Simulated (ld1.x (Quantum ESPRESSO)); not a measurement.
# A PAW potential for Hf, from input to tests

Aim: build the potential from the settings below, then test how well it stands in for the atom: other configurations, scattering, ghost states and the plane-wave cutoff that it needs.

Program: ld1.x (Quantum ESPRESSO) 7.5. Reference atom: PBEsol, scalar-relativistic, spherical and spin-unpolarised. All values are calculated.

### Step 1. Starting point

The settings as typed:

```json
{
 "element": "hafnium (Hf, Z = 72)",
 "type": "PAW",
 "frozen core": "[Kr] 4d10 4f14",
 "valence charge": "12",
 "reference configuration": "5s2 5p6 5d2 6s2 6p0",
 "partial waves": "5s (bound): rcut 1.60, rcutus 2.05 bohr; 6s (bound): rcut 1.60, rcutus 2.05 bohr; 5p (bound): rcut 1.75, rcutus 2.10 bohr; 6p (bound, empty): rcut 1.75, rcutus 2.10 bohr; 5d (bound): rcut 2.55, rcutus 3.15 bohr; 5d channel at 0.3 Ry: rcut 2.55, rcutus 3.15 bohr",
 "local potential": "all-electron potential smoothed inside 2.25 bohr (lloc = -1)",
 "core correction": "not asked for",
 "augmentation charge": "GAUSS, radius 1.40 bohr"
}
```

The outer shells as boxes (Hund's rule for the drawing; the calculation is spin-unpolarised):

```
[Kr] core
4d [↑↓][↑↓][↑↓][↑↓][↑↓]
4f [↑↓][↑↓][↑↓][↑↓][↑↓][↑↓][↑↓]
5s [↑↓]
5p [↑↓][↑↓][↑↓]
5d [↑ ][↑ ][  ][  ][  ]
6s [↑↓]
6p [  ][  ][  ]
```

### Step 2. The generation run

Hf.in

```
 &input
   title='Hf', zed=72., rel=1, dft='PBESOL', iswitch=3,
   config='[Xe] 4f14 5d2 6s2 6p0',
   nld=3, rlderiv=3.40, eminld=-7.0, emaxld=5.0, deld=0.02
 /
 &inputp
   pseudotype=3, lpaw=.true., tm=.true., lloc=-1, rcloc=2.25,
   nlcc=.false.,
   which_augfun='GAUSS', rmatch_augfun=1.40,
   file_pseudopw='Hf.UPF', file_wfcaegen='ae.wfc', file_wfcncgen='nc.wfc', file_beta='beta', file_chi='chi', file_wfcusgen='us.wfc'
 /
6
5S  1  0   2.00   0.00  1.60  2.05  0.0
6S  2  0   2.00   0.00  1.60  2.05  0.0
5P  2  1   6.00   0.00  1.75  2.10  0.0
6P  3  1   0.00   0.00  1.75  2.10  0.0
5D  3  2   2.00   0.00  2.55  3.15  0.0
5D  3  2   0.00   0.30  2.55  3.15  0.0
 &test
   configts(1)='5s2 5p6 5d2 6s2 6p0'
 /
```

The run is started by

```bash
ld1.x < Hf.in > Hf.out
```

What the program wrote to Hf.out (without the banner and most projector matrices):

```text
     Program LD1 v.7.5
     --------------------------- All-electron run ----------------------------

     Hf
     scalar relativistic calculation

     atomic number is 72.00
     dft =PBESOL   lsd =0 sic =0 latt =0  beta=0.20 tr2=1.0E-14
     Exchange-correlation= PBESOL
                           (   1   4  10   8   0   0   0)
     mesh =1271 r(mesh) =  99.31870 a.u. xmin = -7.00 dx = 0.01250
     1 Ry =  13.60569312 eV, c = 137.03599908

     n l     nl                  e(Ry)          e(Ha)          e(eV)
     1 0     1S 1( 2.00)     -4796.7939     -2398.3969    -65263.7055
     2 0     2S 1( 2.00)      -820.3622      -410.1811    -11161.5962
     2 1     2P 1( 6.00)      -720.3752      -360.1876     -9801.2035
     3 0     3S 1( 2.00)      -186.9045       -93.4523     -2542.9654
     3 1     3P 1( 6.00)      -157.0399       -78.5200     -2136.6369
     4 0     4S 1( 2.00)       -37.6315       -18.8158      -512.0027
     4 1     4P 1( 6.00)       -27.8339       -13.9169      -378.6989
     3 2     3D 1(10.00)      -121.6905       -60.8453     -1655.6841
     5 0     5S 1( 2.00)        -4.9274        -2.4637       -67.0408
     5 1     5P 1( 6.00)        -2.6158        -1.3079       -35.5894
     4 2     4D 1(10.00)       -15.1783        -7.5891      -206.5111
     4 3     4F 1(14.00)        -1.2392        -0.6196       -16.8599
     5 2     5D 1( 2.00)        -0.1995        -0.0997        -2.7141
     6 0     6S 1( 2.00)        -0.3771        -0.1885        -5.1307
     6 1     6P 1( 0.00)        -0.1007        -0.0503        -1.3700

     final scf error:  6.9E-15 reached in  28 iterations

     Etot =  -30147.327533 Ry,  -15073.663767 Ha, -410175.286894 eV

     Ekin =   33034.001472 Ry,   16517.000736 Ha,  449450.486647 eV
     Encl =  -74387.071457 Ry,  -37193.535729 Ha,-1012087.666563 eV
     Eh   =   11811.775690 Ry,    5905.887845 Ha,  160707.395271 eV
     Exc  =    -606.033237 Ry,    -303.016619 Ha,   -8245.502249 eV

     normalization and overlap integrals

     s(1S/1S) =  1.000000  <r> =   0.0190  <r2> =    0.0005  r(max) =   0.0120
     s(2S/2S) =  1.000000  <r> =   0.0804  <r2> =    0.0076  r(max) =   0.0679
     s(2P/2P) =  1.000000  <r> =   0.0717  <r2> =    0.0063  r(max) =   0.0556
     s(3S/3S) =  1.000000  <r> =   0.2087  <r2> =    0.0498  r(max) =   0.1917
     s(3P/3P) =  1.000000  <r> =   0.2086  <r2> =    0.0504  r(max) =   0.1893
     s(4S/4S) =  1.000000  <r> =   0.4683  <r2> =    0.2477  r(max) =   0.4375
     s(4P/4P) =  1.000000  <r> =   0.4978  <r2> =    0.2820  r(max) =   0.4599
     s(3D/3D) =  1.000000  <r> =   0.1890  <r2> =    0.0419  r(max) =   0.1550
     s(5S/5S) =  1.000000  <r> =   1.1347  <r2> =    1.4492  r(max) =   1.0109
     s(5P/5P) =  1.000000  <r> =   1.3424  <r2> =    2.0513  r(max) =   1.1599
     s(4D/4D) =  1.000000  <r> =   0.5353  <r2> =    0.3325  r(max) =   0.4716
     s(4F/4F) =  1.000000  <r> =   0.6774  <r2> =    0.5955  r(max) =   0.4542
     s(5D/5D) =  1.000000  <r> =   2.5039  <r2> =    7.8670  r(max) =   1.6876
     s(6S/6S) =  1.000000  <r> =   3.4362  <r2> =   13.4643  r(max) =   2.8888
     s(6P/6P) =  1.000000  <r> =   5.0709  <r2> =   30.0624  r(max) =   4.0484

     ------------------------ End of All-electron run ------------------------

     --------------------- Generating PAW atomic setup --------------------

      Generating local potential from pseudized AE potential:
      Matching radius rcloc =   2.2500

      Local pseudo, rcloc= 2.278 Estimated cut-off energy=     4.79 Ry

      Computing core charge for PAW:

       r > 0.90 : true rho core
       r < 0.90 : rho core = a sin(br)/r    a=  30.65  b=   2.92

      Integrated core pseudo-charge :  13.61
      Wfc-us  5S rcutus= 2.061  Estimated cut-off energy=    13.39 Ry
      Wfc-us  6S rcutus= 2.061  Estimated cut-off energy=    27.28 Ry
      Wfc-us  5P rcutus= 2.113  Estimated cut-off energy=    19.09 Ry
      Wfc-us  6P rcutus= 2.113  Estimated cut-off energy=    35.21 Ry
      Wfc-us  5D rcutus= 3.153  Estimated cut-off energy=    11.66 Ry
      Wfc-us  5D rcutus= 3.153  Estimated cut-off energy=    18.55 Ry

     Required augmentation: GAUSS   radius:    1.400000
     Message from routine us2paw:
     GAUSS augmentation functions are ususally harder than BESSEL; use BESSEL instead unless you have discontinuity in local potential

     Estimated PAW energy = -686.552484 Ryd

     The PAW screened D coefficients
     0.33334     1.78909     0.00000     0.00000     0.00000     0.00000
     1.78909     0.87229     0.00000     0.00000     0.00000     0.00000
     0.00000     0.00000    -1.16662     0.02522     0.00000     0.00000
     0.00000     0.00000     0.02522    -0.11381     0.00000     0.00000
     0.00000     0.00000     0.00000     0.00000    -0.22266    -0.09586
     0.00000     0.00000     0.00000     0.00000    -0.09586    -0.08125

     The PAW descreened D coefficients (US)
     0.20319    -0.93914     0.00000     0.00000     0.00000     0.00000
    -0.93914    -1.42230     0.00000     0.00000     0.00000     0.00000
     0.00000     0.00000     0.74556    -0.78853     0.00000     0.00000
     0.00000     0.00000    -0.78853    -0.77958     0.00000     0.00000
     0.00000     0.00000     0.00000     0.00000     3.15900     1.74765
     0.00000     0.00000     0.00000     0.00000     1.74765     0.83554

     ------------------- End of pseudopotential generation -------------------

     [... the all-electron block is printed once more ...]


     Computing logarithmic derivative in   3.41987
     Computing logarithmic derivative in   3.41987
     Computing the partial wave expansion
     R is outside the sphere for l=    0 j= 0.00
     R is outside the sphere for l=    0 j= 0.00
     R is outside the sphere for l=    1 j= 0.00
     R is outside the sphere for l=    1 j= 0.00
     R is outside the sphere for l=    2 j= 0.00
     R is outside the sphere for l=    2 j= 0.00

     ---------------------- Testing the pseudopotential ----------------------

     Hf
     scalar relativistic calculation

     atomic number is 72.00   valence charge is 12.00
     dft = SLA  PW   PSX  PSC   lsd =0 sic =0 latt =0  beta=0.20 tr2=1.0E-14
     mesh =1271 r(mesh) =  99.31870 xmin = -7.00 dx = 0.01250

     n l     nl             e AE (Ry)        e PS (Ry)    De AE-PS (Ry)
     1 0     5S   1( 2.00)       -4.92741       -4.92736       -0.00005
     2 1     5P   1( 6.00)       -2.61577       -2.61573       -0.00004
     3 2     5D   1( 2.00)       -0.19948       -0.19946       -0.00002
     2 0     6S   1( 2.00)       -0.37710       -0.37707       -0.00002
     3 1     6P   1( 0.00)       -0.10069       -0.10067       -0.00002

     eps = 9.5E-15  iter = 52

     Etot =  -30147.327533 Ry,  -15073.663767 Ha, -410175.286894 eV
     Etotps =  -686.552396 Ry,    -343.276198 Ha,   -9341.021214 eV

     Ekin =     200.306552 Ry,     100.153276 Ha,    2725.309471 eV
     Encl =    -355.939836 Ry,    -177.969918 Ha,   -4842.808177 eV
     Ehrt =      75.114052 Ry,      37.557026 Ha,    1021.978740 eV
     Ecxc =    -606.033164 Ry,    -303.016582 Ha,   -8245.501248 eV

     ---------------------- End of pseudopotential test ----------------------
```

Run time: 6.7 s. Hardware: 1 thread of Neoverse-V1, shared host. This counts the later configuration tests of the new file too.

Partial waves on a coarse radial grid (AE all-electron, PS pseudo):

```tsv
r (bohr)	6p AE	6p PS
0.158	-0.0757	-0.0308
0.315	0.0855	-0.1126
0.473	0.0851	-0.2202
0.630	-0.0362	-0.3190
0.788	-0.1417	-0.3810
0.945	-0.1915	-0.3893
1.102	-0.1915	-0.3449
1.260	-0.1566	-0.2615
1.418	-0.1011	-0.1605
1.575	-0.0362	-0.0618
1.732	0.0315	0.0245
1.890	0.0981	0.0974
2.047	0.1601	0.1601
2.205	0.2172	0.2172
2.362	0.2679	0.2679
2.520	0.3129	0.3129
2.678	0.3518	0.3518
2.835	0.3848	0.3848
2.992	0.4124	0.4124
3.150	0.4350	0.4350
3.308	0.4529	0.4529
3.465	0.4664	0.4664
3.622	0.4761	0.4761
3.780	0.4823	0.4823
3.938	0.4853	0.4853
4.095	0.4855	0.4855
```

### Step 3. Testing the new file in other configurations

Hf.test.in

```
 &input
   title='Hf', zed=72., rel=1, dft='PBESOL', iswitch=2,
   config='[Xe] 4f14 5d2 6s2 6p0'
 /
 &test
   file_pseudo='Hf.UPF', nconf=8,
   configts(1)='5s2 5p6 5d2 6s2 6p0',
   configts(2)='5s2 5p6 5d2 6s1 6p0',
   configts(3)='5s2 5p6 5d2 6s0 6p0',
   configts(4)='5s2 5p6 5d1 6s0 6p0',
   configts(5)='5s2 5p6 5d2 6s1.5 6p0',
   configts(6)='5s2 5p6 5d2 6s0 6p2',
   configts(7)='5s2 5p6 5d1 6s2 6p0',
   configts(8)='5s2 5p6 5d2.5 6s1.5 6p0'
 /
```

The run is started by

```bash
ld1.x < Hf.test.in > Hf.test.out
```

Hf.test.out, the pseudopotential blocks, each with the warnings that came before it:

```text
     ---------------------- Testing the pseudopotential ----------------------

     Hf
     scalar relativistic calculation

     atomic number is 72.00   valence charge is 12.00
     dft =SLA  PW   PSX  PSC   lsd =0 sic =0 latt =0  beta=0.20 tr2=1.0E-14
     mesh =1271 r(mesh) =  99.31870 xmin = -7.00 dx = 0.01250

     n l     nl             e AE (Ry)        e PS (Ry)    De AE-PS (Ry)
     1 0     5S   1( 2.00)       -4.92741       -4.92736       -0.00005
     2 1     5P   1( 6.00)       -2.61577       -2.61573       -0.00004
     3 2     5D   1( 2.00)       -0.19948       -0.19946       -0.00002
     2 0     6S   1( 2.00)       -0.37710       -0.37707       -0.00002
     3 1     6P   1( 0.00)       -0.10069       -0.10067       -0.00002

     eps = 7.3E-15  iter = 35

     Etot =  -30147.327533 Ry,  -15073.663767 Ha, -410175.286894 eV
     Etotps =  -686.552396 Ry,    -343.276198 Ha,   -9341.021211 eV

     Ekin =     200.306552 Ry,     100.153276 Ha,    2725.309476 eV
     Encl =    -355.939836 Ry,    -177.969918 Ha,   -4842.808179 eV
     Ehrt =      75.114052 Ry,      37.557026 Ha,    1021.978740 eV
     Ecxc =    -606.033164 Ry,    -303.016582 Ha,   -8245.501248 eV

     ---------------------- End of pseudopotential test ----------------------

     ---------------------- Testing the pseudopotential ----------------------

     Hf
     [...]
     n l     nl             e AE (Ry)        e PS (Ry)    De AE-PS (Ry)
     1 0     5S   1( 2.00)       -5.43843       -5.43869        0.00026
     2 1     5P   1( 6.00)       -3.12754       -3.12782        0.00028
     3 2     5D   1( 2.00)       -0.67976       -0.68083        0.00107
     2 0     6S   1( 1.00)       -0.80898       -0.80884       -0.00014
     3 1     6P   1( 0.00)       -0.46543       -0.46502       -0.00041

     eps = 6.2E-15  iter = 40

     Etot =  -30146.738930 Ry,  -15073.369465 Ha, -410167.278537 eV
     Etotps =  -685.963678 Ry,    -342.981839 Ha,   -9333.011291 eV
     dEtot_ae =       0.588603 Ry
     dEtot_ps =       0.588718 Ry,   Delta E=      -0.000115 Ry

     [...]
     ---------------------- End of pseudopotential test ----------------------

     ---------------------- Testing the pseudopotential ----------------------

     Hf
     [...]
     n l     nl             e AE (Ry)        e PS (Ry)    De AE-PS (Ry)
     1 0     5S   1( 2.00)       -6.03507       -6.04008        0.00502  !
     2 1     5P   1( 6.00)       -3.72237       -3.72639        0.00402
     3 2     5D   1( 2.00)       -1.22693       -1.23049        0.00356
     2 0     6S   1( 0.00)       -1.27842       -1.27970        0.00127
     3 1     6P   1( 0.00)       -0.87096       -0.87153        0.00057

     eps = 8.3E-15  iter =121

     Etot =  -30145.698005 Ry,  -15072.849003 Ha, -410153.116035 eV
     Etotps =  -684.922339 Ry,    -342.461169 Ha,   -9318.843155 eV
     dEtot_ae =       1.629528 Ry
     dEtot_ps =       1.630057 Ry,   Delta E=      -0.000529 Ry

     [...]
     ---------------------- End of pseudopotential test ----------------------

     Warning: convergence not achieved
     Warning: n=1, l=0 expected 0 nodes, found 1
     ---------------------- Testing the pseudopotential ----------------------

     Hf
     [...]
     n l     nl             e AE (Ry)        e PS (Ry)    De AE-PS (Ry)
     1 0     5S   1( 2.00)       -6.93224       -6.95545        0.02322  !
     2 1     5P   1( 6.00)       -4.59757       -4.61442        0.01685  !
     3 2     5D   1( 1.00)       -1.99168       -1.99287        0.00119
     2 0     6S   1( 0.00)       -1.89303       -1.90102        0.00800  !
     3 1     6P   1( 0.00)       -1.40130       -1.42143        0.02013  !

     eps = 1.9E-13  iter =201

     Etot =  -30144.097638 Ry,  -15072.048819 Ha, -410131.341933 eV
     Etotps =  -683.319484 Ry,    -341.659742 Ha,   -9297.035199 eV
     dEtot_ae =       3.229895 Ry
     dEtot_ps =       3.232912 Ry,   Delta E=      -0.003017 Ry

     [...]
     ---------------------- End of pseudopotential test ----------------------

     ---------------------- Testing the pseudopotential ----------------------

     Hf
     [...]
     n l     nl             e AE (Ry)        e PS (Ry)    De AE-PS (Ry)
     1 0     5S   1( 2.00)       -5.17062       -5.17039       -0.00023
     2 1     5P   1( 6.00)       -2.85962       -2.85949       -0.00013
     3 2     5D   1( 2.00)       -0.42968       -0.43016        0.00048
     2 0     6S   1( 1.50)       -0.58672       -0.58662       -0.00010
     3 1     6P   1( 0.00)       -0.27586       -0.27567       -0.00019

     eps = 5.9E-15  iter = 64

     Etot =  -30147.087280 Ry,  -15073.543640 Ha, -410172.018079 eV
     Etotps =  -686.312099 Ry,    -343.156050 Ha,   -9337.751809 eV
     dEtot_ae =       0.240253 Ry
     dEtot_ps =       0.240297 Ry,   Delta E=      -0.000043 Ry

     [...]
     ---------------------- End of pseudopotential test ----------------------

     Warning: convergence not achieved
     ---------------------- Testing the pseudopotential ----------------------

     Hf
     [...]
     n l     nl             e AE (Ry)        e PS (Ry)    De AE-PS (Ry)
     1 0     5S   1( 2.00)       -5.13826       -5.14009        0.00183
     2 1     5P   1( 6.00)       -2.82517       -2.82615        0.00098
     3 2     5D   1( 2.00)       -0.36649       -0.36461       -0.00188
     2 0     6S   1( 0.00)       -0.49856       -0.49827       -0.00029
     3 1     6P   1( 2.00)       -0.19349       -0.19366        0.00016

     eps = 9.6E-14  iter =201

     Etot =  -30146.745438 Ry,  -15073.372719 Ha, -410167.367092 eV
     Etotps =  -685.970402 Ry,    -342.985201 Ha,   -9333.102777 eV
     dEtot_ae =       0.582095 Ry
     dEtot_ps =       0.581994 Ry,   Delta E=       0.000101 Ry

     [...]
     ---------------------- End of pseudopotential test ----------------------

     Warning: convergence not achieved
     ---------------------- Testing the pseudopotential ----------------------

     Hf
     [...]
     n l     nl             e AE (Ry)        e PS (Ry)    De AE-PS (Ry)
     1 0     5S   1( 2.00)       -5.61384       -5.62091        0.00707  !
     2 1     5P   1( 6.00)       -3.29016       -3.29467        0.00451
     3 2     5D   1( 1.00)       -0.78861       -0.78411       -0.00450
     2 0     6S   1( 2.00)       -0.87422       -0.87499        0.00077
     3 1     6P   1( 0.00)       -0.50746       -0.50945        0.00199

     eps = 5.7E-13  iter =201

     Etot =  -30146.846865 Ry,  -15073.423432 Ha, -410168.747070 eV
     Etotps =  -686.073841 Ry,    -343.036921 Ha,   -9334.510146 eV
     dEtot_ae =       0.480668 Ry
     dEtot_ps =       0.478554 Ry,   Delta E=       0.002114 Ry

     [...]
     ---------------------- End of pseudopotential test ----------------------

     ---------------------- Testing the pseudopotential ----------------------

     Hf
     [...]
     n l     nl             e AE (Ry)        e PS (Ry)    De AE-PS (Ry)
     1 0     5S   1( 2.00)       -4.87162       -4.86730       -0.00431
     2 1     5P   1( 6.00)       -2.56426       -2.56107       -0.00319
     3 2     5D   1( 2.50)       -0.17031       -0.17170        0.00138
     2 0     6S   1( 1.50)       -0.36173       -0.36096       -0.00077
     3 1     6P   1( 0.00)       -0.09525       -0.09449       -0.00075

     eps = 4.9E-15  iter = 42

     Etot =  -30147.235294 Ry,  -15073.617647 Ha, -410174.031919 eV
     Etotps =  -686.460580 Ry,    -343.230290 Ha,   -9339.771987 eV
     dEtot_ae =       0.092239 Ry
     dEtot_ps =       0.091816 Ry,   Delta E=       0.000423 Ry

     [...]
     ---------------------- End of pseudopotential test ----------------------
```

Excitation and ionisation energies from 5s2 5p6 5d2 6s2 6p0, with the error of the potential. A star marks tests that logged a warning.

```tsv
valence configuration	charge	ΔE all-electron (eV)	error AE − PS (meV)
5s2 5p6 5d2 6s1 6p0	+1	8.008	-1.6
5s2 5p6 5d2 6s0 6p0	+2	22.171	-7.2
5s2 5p6 5d1 6s0 6p0 *	+3	43.945	-41
5s2 5p6 5d2 6s1.5 6p0	+0.5	3.269	-0.6
5s2 5p6 5d2 6s0 6p2 *	0	7.920	+1.4
5s2 5p6 5d1 6s2 6p0 *	+1	6.540	+29
5s2 5p6 5d2.5 6s1.5 6p0	0	1.255	+5.8
```

### Step 4. Logarithmic derivatives

Taken from the files of the generation run. The phase is arctan(r·u′/u) with u = r·R, unwrapped, with energies in Ry. A pole is an energy at which the radial function vanishes at the test radius. The pseudo phase is shifted by a multiple of π to meet the all-electron one at the reference energy. Levels narrower than the energy grid can be missing from the poles. Left out: s, where the overlap operator is not positive , so their phases aren't trusted. The last column is the largest difference on the grid between −1 and +1 Ry.

| channel | radius (bohr) | reference (Ry) | poles AE | poles PS | energies with phases within 0.05 rad (Ry) | largest difference near zero (rad) |
| --- | --- | --- | --- | --- | --- | --- |
| p | 3.42 | -0.10 | -2.60, 1.67 | -2.60, 1.62, 4.93 | below 2.7 | 0.002 |
| d | 3.42 | -0.20 | 0.09, 3.57 | 0.09, 2.28 | below 1.1 | 0.004 |

Phases (rad) along the scan:

```tsv
E (Ry)	d AE	d PS	p AE	p PS
-7.00	1.460	1.459	1.456	1.456
-6.48	1.455	1.455	1.452	1.452
-5.96	1.450	1.450	1.446	1.446
-5.44	1.444	1.444	1.439	1.439
-4.92	1.438	1.437	1.432	1.432
-4.40	1.430	1.429	1.422	1.422
-3.88	1.421	1.420	1.411	1.411
-3.36	1.409	1.408	1.395	1.395
-2.84	1.394	1.393	1.359	1.359
-2.32	1.374	1.373	-1.761	-1.761
-1.80	1.344	1.343	-1.806	-1.806
-1.28	1.293	1.292	-1.864	-1.864
-0.76	1.162	1.161	-1.978	-1.978
-0.24	-0.628	-0.628	-2.335	-2.335
0.28	-1.689	-1.689	-3.827	-3.828
0.80	-1.911	-1.915	-4.483	-4.486
1.32	-2.474	-2.680	-4.652	-4.656
1.84	-4.077	-4.427	-4.738	-4.747
2.36	-4.495	-4.750	-4.806	-4.830
2.88	-4.625	-5.044	-4.887	-4.972
3.40	-4.695	-6.511	-5.039	-5.860
3.92	-4.747	-7.489	-5.635	-7.585
4.44	-4.798	-7.665	-7.254	-7.778
4.96	-4.865	-7.738	-7.615	-7.858
```

### Step 5. Plane-wave convergence, by spherical Bessel functions

A separate test, outside the generator: the pseudo-atom's Hamiltonian at the reference potential is diagonalised in spherical Bessel functions j_l(qr) that vanish at 20 bohr, with q² up to the cutoff.

No cutoffs are read. The overlap operator is not positive in s (lowest eigenvalue -0.138), so the test is not defined there. The ghost test is not conclusive.

### Step 6. Summary of results

```
                                                quantity                                                             value
                                                 cutoffs                                                    not determined
                                            bound ghosts                                                    not determined
                            largest test error (AE − PS)  -41 meV, for 5s2 5p6 5d1 6s0 6p0 (one of 3 tests with a warning)
largest phase difference near zero energy, channels read                                                         0.004 rad
         lowest eigenvalue of the overlap (Bessel basis)                                                        -0.138 (s)
```

What this shows: The overlap operator is not positive definite in s, so a plane-wave run would break down once the basis is large enough. By total energies transferability is fair: the largest error is 41 meV on 43.9 eV, for 5s2 5p6 5d1 6s0 6p0. No cutoffs are read. Ghosts could not be judged. Near zero energy the phases of the channels with partial waves that could be evaluated agree within 0.004 rad. Note that the frozen 4f shell (-17 eV) lies no deeper than the valence 5s shell (-67 eV). All of this concerns the isolated atom, not yet a solid.
